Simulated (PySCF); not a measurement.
**CH2FNOSi (SMILES F[SiH]1N=CO1), step by step**

We compute a structure relaxation (HF/x2c-SVPall), then vibrational wavenumbers, then the energy (MP2/ADZP), then the excited states (TD-APF/def2-mTZVP) of CH2FNOSi. 

The results are computed with PySCF 2.14.0.

## 1. Starting point

CH2FNOSi has 7 atoms, charge 0, and is taken as a singlet. As SMILES, `F[SiH]1N=CO1`. The shape comes from a force field and isn't a relaxed structure. The run starts from this shape.

Bond lengths: F1–Si2 1.571 Å, Si2–N3 1.705 Å, N3–C4 1.361 Å, Si2–O5 1.640 Å, C4–O5 1.359 Å, Si2–H6 1.496 Å, C4–H7 1.060 Å. Some angles: F1–Si2–N3 110.6°, F1–Si2–O5 108.7°, N3–Si2–O5 76.9°, Si2–N3–C4 90.2°, N3–C4–O5 99.8°, Si2–O5–C4 93.0°, F1–Si2–H6 121.1°, N3–Si2–H6 115.6°, O5–Si2–H6 115.6°, N3–C4–H7 137.5°.

## 2. A structure relaxation at HF/x2c-SVPall (sfX2C) (run 1)

Contents of job.py:

```python
# F[SiH]1N=CO1
from pyscf import gto, scf
from pyscf.geomopt.geometric_solver import kernel as optimise

mol = gto.M(
    atom=[
    ('F', (-1.988200, -0.504100, 0.546400)),
    ('Si', (-0.711700, 0.403400, 0.420500)),
    ('N', (-0.022900, 0.256500, -1.131700)),
    ('C', (1.003400, -0.471000, -0.611800)),
    ('O', (0.617700, -0.519100, 0.690400)),
    ('H', (-0.678200, 1.775700, 1.014300)),
    ('H', (1.841200, -1.009500, -0.973900)),
],
    max_memory=1860,
    verbose=3,
    charge=0,
    basis='x2c-svpall',
)

hf = scf.RHF(mol)
hf = hf.x2c()
converged, mol_eq = optimise(hf, maxsteps=100, convergence_set='GAU_TIGHT')
print('converged:', converged)
print(mol_eq.tostring())

hf.reset(mol_eq)
mol = mol_eq
hf.kernel()
energy = hf.e_tot
print('E = %.10f Eh' % energy)
```

On the command line:

```sh
$ OMP_NUM_THREADS=1 python job.py
```

Output:

```text
convergence_set           GAU_TIGHT
[... 61 lines left out ...]
> Will converge when all 5 criteria are reached:
[... 32 lines left out ...]
Step    0 : Gradient = 9.790e-02/1.955e-01 (rms/max) Energy = -557.2086065410
[... 62 lines left out ...]
converged SCF energy = -557.252037926077
[... 74 lines left out ...]
converged SCF energy = -557.252167262932
[... 74 lines left out ...]
converged SCF energy = -557.252168414079
[... 74 lines left out ...]
converged SCF energy = -557.252168425517
[... 63 lines left out ...]
Converged! =D
[... 1 line left out ...]
converged: True
F          -2.05414871       -0.36654074        0.62373266
Si         -0.67687995        0.37770792        0.36013724
N           0.05767690        0.20134125       -1.21353262
C           0.93811826       -0.45750146       -0.59293609
O           0.68325251       -0.58680503        0.73343043
H          -0.73525944        1.67253272        1.02066009
H           1.84854043       -0.90883466       -0.97729170
converged SCF energy = -557.252168425848
E = -557.2521684258 Eh
```

Run time: 3.4 min. Hardware: 1 thread of Intel Xeon at 2.50GHz (Skylake/Cascade Lake), shared host; peak memory 0.2 GiB.

The path in brief:

| step | energy from the first frame kept (eV) | largest force (eV/Å) |
| --- | --- | --- |
| 0 | 0.0000 | 10.0513 |
| 1 | -1.0244 | 2.6957 |
| 2 | -1.1677 | 1.1032 |
| 3 | -1.1818 | 0.4137 |
| 4 | -1.1848 | 0.1267 |
| 5 | -1.1853 | 0.0491 |
| 6 | -1.1853 | 0.0322 |
| 7 | -1.1854 | 0.0163 |
| 8 | -1.1854 | 0.0059 |
| 9 | -1.1854 | 0.0021 |
| 10 | -1.1854 | 0.0008 |
| 11 | -1.1854 | 0.0004 |
| 12 | -1.1854 | 0.0003 |
| 13 | -1.1854 | 0.0002 |
| 14 | -1.1854 | 0.0000 |

After the run. Bond lengths: F1–Si2 1.588 Å, Si2–N3 1.746 Å, N3–C4 1.263 Å, Si2–O5 1.709 Å, C4–O5 1.357 Å, Si2–H6 1.455 Å, C4–H7 1.086 Å. Some angles: F1–Si2–N3 117.9°, F1–Si2–O5 112.9°, N3–Si2–O5 78.8°, Si2–N3–C4 84.4°, N3–C4–O5 113.5°, Si2–O5–C4 83.2°, F1–Si2–H6 107.9°, N3–Si2–H6 121.1°, O5–Si2–H6 115.8°, N3–C4–H7 128.8°.

## 3. Vibrational wavenumbers at HF/x2c-SVPall (sfX2C) (run 2)

Contents of run.py:

```python
from pyscf import gto, scf, symm
from pyscf.hessian import thermo

mol = gto.M(
    atom=[
    ('F', (-1.682021, -0.282592, 0.518115)),
    ('Si', (-0.304752, 0.461657, 0.254519)),
    ('N', (0.429805, 0.285290, -1.319151)),
    ('C', (1.310246, -0.373552, -0.698554)),
    ('O', (1.055381, -0.502856, 0.627812)),
    ('H', (-0.363131, 1.756482, 0.915042)),
    ('H', (2.220668, -0.824886, -1.082910)),
],
    spin=0,
    charge=0,
    verbose=3,
    basis='x2c-svpall',
    max_memory=1860,
)

calc0 = scf.RHF(mol)
calc0 = calc0.x2c()
calc0.kernel()

e_tot = calc0.e_tot
print(f'total energy: {e_tot:.8f} hartree')
hess = calc0.Hessian().kernel()
modes = thermo.harmonic_analysis(mol, hess)
thermo.dump_normal_mode(mol, modes)
symm.geom.TOLERANCE = 1e-3  # for the symmetry number
th = thermo.thermo(calc0, modes['freq_au'], 298.15, 101325)
thermo.dump_thermo(mol, th)
```

On the command line:

```sh
$ OMP_NUM_THREADS=1 python run.py
```

Output:

```text
converged SCF energy = -557.252168425887
total energy: -557.25216843 hartree
[... 84 lines left out ...]
Gibbs free energy [Eh] -557.23991
```

It took 2.5 min on 1 thread of Intel Xeon at 2.50GHz (Skylake/Cascade Lake), shared host; peak memory 0.26 GiB.

## 4. A single-point energy at MP2/ADZP (run 3)

Contents of input.py:

```python
from pyscf import gto, scf, mp

mol = gto.Mole()
mol.atom = [
    ('F', (-2.054149, -0.366541, 0.623733)),
    ('Si', (-0.676880, 0.377708, 0.360137)),
    ('N', (0.057677, 0.201341, -1.213533)),
    ('C', (0.938118, -0.457501, -0.592936)),
    ('O', (0.683253, -0.586805, 0.733430)),
    ('H', (-0.735259, 1.672533, 1.020660)),
    ('H', (1.848540, -0.908835, -0.977292)),
]
mol.charge = 0
mol.spin = 0
mol.verbose = 3
mol.basis = 'adzp'
mol.max_memory = 1860
mol.build()

mf = scf.RHF(mol)
mf.kernel()

pt = mp.MP2(mf, frozen=9).run()
e_final = pt.e_tot
print('Final energy', e_final)
```

On the command line:

```sh
$ OMP_NUM_THREADS=1 python input.py
```

Output:

```text
converged SCF energy = -556.859990969583
E(RMP2) = -557.63636873009  E_corr = -0.776377760507019
E(SCS-RMP2) = -557.611486954138  E_corr = -0.751495984555328
Final energy -557.6363687300897
```

Wall time 18 s (1 thread of Intel Xeon at 2.50GHz (Skylake/Cascade Lake), shared host); peak memory 0.72 GiB.

## 5. The excited states at TD-APF/def2-mTZVP (spin of roots singlet) (run 4)

Contents of input.xyz:

```xyz
7
CH2FNOSi
F     -2.054149    -0.366541     0.623733
Si    -0.676880     0.377708     0.360137
N      0.057677     0.201341    -1.213533
C      0.938118    -0.457501    -0.592936
O      0.683253    -0.586805     0.733430
H     -0.735259     1.672533     1.020660
H      1.848540    -0.908835    -0.977292
```

Contents of run.py:

```python
# F[SiH]1N=CO1
from pyscf import gto, dft, tdscf

mol = gto.Mole()
mol.atom = 'input.xyz'
mol.max_memory = 1860
mol.basis = 'def2-mtzvp'
mol.verbose = 4
mol.charge = 0
mol.build()

mf = dft.RKS(mol, xc='apf')
mf.kernel()

e_final = mf.e_tot
print('E = %.10f Eh' % e_final)

td = tdscf.TDDFT(mf)
td.nstates = 6
td.kernel()
td.analyze()
roots = td.e * 27.211386
osc = td.oscillator_strength()
print('state   eV      nm      f')
for i, (w, f) in enumerate(zip(roots, osc), 1):
    print('%3d %9.4f %8.1f %9.5f' % (i, w, 1239.842 / w, f))
```

On the command line:

```sh
$ OMP_NUM_THREADS=1 python run.py
```

Output:

```text
PySCF version 2.14.0

[... 76 lines left out ...]
converged SCF energy = -558.499447968556
[... 24 lines left out ...]
** Transition electric dipole moments (AU) **
[... 8 lines left out ...]
** Transition velocity dipole moments (imaginary part, AU) **
[... 8 lines left out ...]
** Transition magnetic dipole moments (imaginary part, AU) **
state          X           Y           Z
  1         0.6542     -0.3149      0.0437
  2         0.4613      0.8423      0.2034
  3        -0.5646     -0.7649     -0.1240
  4         0.0375      0.1899      0.0490
  5        -0.4980      0.3179     -0.1090
  6         0.3084      0.1033     -0.7027
state   eV      nm      f
  1    5.4254    228.5   0.00145
  2    6.5353    189.7   0.03935
  3    6.8157    181.9   0.01611
  4    7.1492    173.4   0.01093
  5    7.8253    158.4   0.00351
  6    7.8780    157.4   0.00355
```

Wall time 6.2 min (1 thread of Intel Xeon at 2.50GHz (Skylake/Cascade Lake), shared host); peak memory 0.79 GiB.

The roots found:

| excited state | energy (eV) | strength |
| --- | --- | --- |
| 1 | 5.425 | 0.0014 |
| 2 | 6.535 | 0.0394 |
| 3 | 6.816 | 0.0161 |
| 4 | 7.149 | 0.0109 |
| 5 | 7.825 | 0.0035 |
| 6 | 7.878 | 0.0036 |

## 6. Results

| quantity | value |
| --- | --- |
| run 1, HF/x2c-SVPall: total energy at the end | -557.25217 Eh |
| run 1, HF/x2c-SVPall: dipole moment | 1.53 D |
| run 1, HF/x2c-SVPall: HOMO energy | -11.82 eV |
| run 1, HF/x2c-SVPall: LUMO energy | 3.58 eV |
| run 1, HF/x2c-SVPall: HOMO–LUMO gap | 15.40 eV |
| run 2, HF/x2c-SVPall: lowest harmonic wavenumber | 231 cm⁻¹ |
| run 2, HF/x2c-SVPall: highest harmonic wavenumber | 3356 cm⁻¹ |
| run 2, HF/x2c-SVPall: zero-point energy | 105.3 kJ/mol |
| run 2, HF/x2c-SVPall: ideal-gas entropy at 298.15 K (symmetry number 1 as used) | 70.1 cal/(mol K) |
| run 3, MP2/ADZP: total energy | -557.63637 Eh |
| run 3, MP2/ADZP: dipole moment (Hartree–Fock density) | 1.55 D |
| run 3, MP2/ADZP: HOMO energy (Hartree–Fock orbitals) | -11.82 eV |
| run 3, MP2/ADZP: LUMO energy (Hartree–Fock orbitals) | 0.95 eV |
| run 3, MP2/ADZP: HOMO–LUMO gap (Hartree–Fock orbitals) | 12.78 eV |
| run 3, MP2/ADZP: correlation energy (9 core orbitals frozen) | -776.4 mEh |
| run 4, TD-APF/def2-mTZVP: ground-state or mean-field energy | -558.49945 Eh |
| run 4, TD-APF/def2-mTZVP: dipole moment (APF Kohn–Sham density) | 1.47 D |
| run 4, TD-APF/def2-mTZVP: HOMO energy (APF Kohn–Sham orbitals) | -8.11 eV |
| run 4, TD-APF/def2-mTZVP: LUMO energy (APF Kohn–Sham orbitals) | -0.83 eV |
| run 4, TD-APF/def2-mTZVP: HOMO–LUMO gap (APF Kohn–Sham orbitals) | 7.28 eV |
| run 4, TD-APF/def2-mTZVP: lowest singlet excitation energy | 5.43 eV |

In words: The optimisation (run 1, HF/x2c-SVPall) took 14 steps and changed the energy by -1.185 eV. All 15 modes (run 2, HF/x2c-SVPall) are real, so the shape is a minimum at this level. The brightest of the 6 transitions from the ground state lies at 6.54 eV (190 nm, f = 0.039); the lowest, at 5.43 eV, has f = 0.001.
